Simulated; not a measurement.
# KScBr: the cost of one run

Method: DFT PBE, scalar-relativistic, plane waves, PAW.

## Step 1: Starting point

The structure is tetragonal, space group P4/nmm (No. 129). Conventional cell: a = 4.510 Å, b = 4.510 Å, c = 7.623 Å, α = 90.00°, β = 90.00°, γ = 90.00°. Around K (site symmetry 4mm) lie 4 Br at 2.64 Å. Around Sc (site symmetry 4mm) lie 5 K at 3.47 to 3.51 Å and 4 Br at 3.55 Å and 4 Sc at 3.84 Å. Br (site symmetry -4m2) is surrounded by 4 K at 2.64 Å and 4 Sc at 3.55 Å.

Coordinates:

```
CELL_PARAMETERS angstrom
4.50998 0.00000 0.00000
0.00000 4.50998 0.00000
0.00000 0.00000 7.62294
ATOMIC_POSITIONS crystal
K 0.00000 0.50000 0.18000
K 0.50000 0.00000 0.82000
Sc 0.00000 0.50000 0.64000
Sc 0.50000 0.00000 0.36000
Br 0.00000 0.00000 0.00000
Br 0.50000 0.50000 0.00000
```

This is candidate A: YClO type (P4/nmm, No. 129).

(A quick probe on a coarse mesh, which set the mesh and smearing, is not shown.)

## Step 3: Coarse relaxation (candidate A)

File input.yaml:

```yaml
crystal:
  lattice:
    - [4.5099800916, 0.0, 0.0]
    - [0.0, 4.5099800916, 0.0]
    - [0.0, 0.0, 7.622940985]
  atoms:
    - { symbol: K, position: [0.0, 0.5, 0.18] }
    - { symbol: K, position: [0.5, 0.0, 0.82] }
    - { symbol: Sc, position: [0.0, 0.5, 0.64] }
    - { symbol: Sc, position: [0.5, 0.0, 0.36] }
    - { symbol: Br, position: [0.0, 0.0, 0.0] }
    - { symbol: Br, position: [0.5, 0.5, 0.0] }
basis:
  ecutwfc: 420
kpoints:
  mp_grid: { grid: [4, 4, 2] }
hamiltonian:
  xc: pbe
scf:
  occupations: { method: gaussian, width: 0.1 }
  lower_state_search: "off"
output:
  forces: true
  stress: true
  eigenvalues: true
relax:
  adjacent_minimum: "off"
  f_tol: 0.04
  max_steps: 70
  cell: { stress_tol: 0.4 }
```

Run with:

```
> dft run input.yaml --threads 1 --pin off --max-ram 2560MiB --backend cpu --events-out ev --progress --plain --runs-dir out
```

What time and memory should one allow on 1 thread of Arm Neoverse V1, shared host?

About 41 s, with a peak of 0.46 GiB.
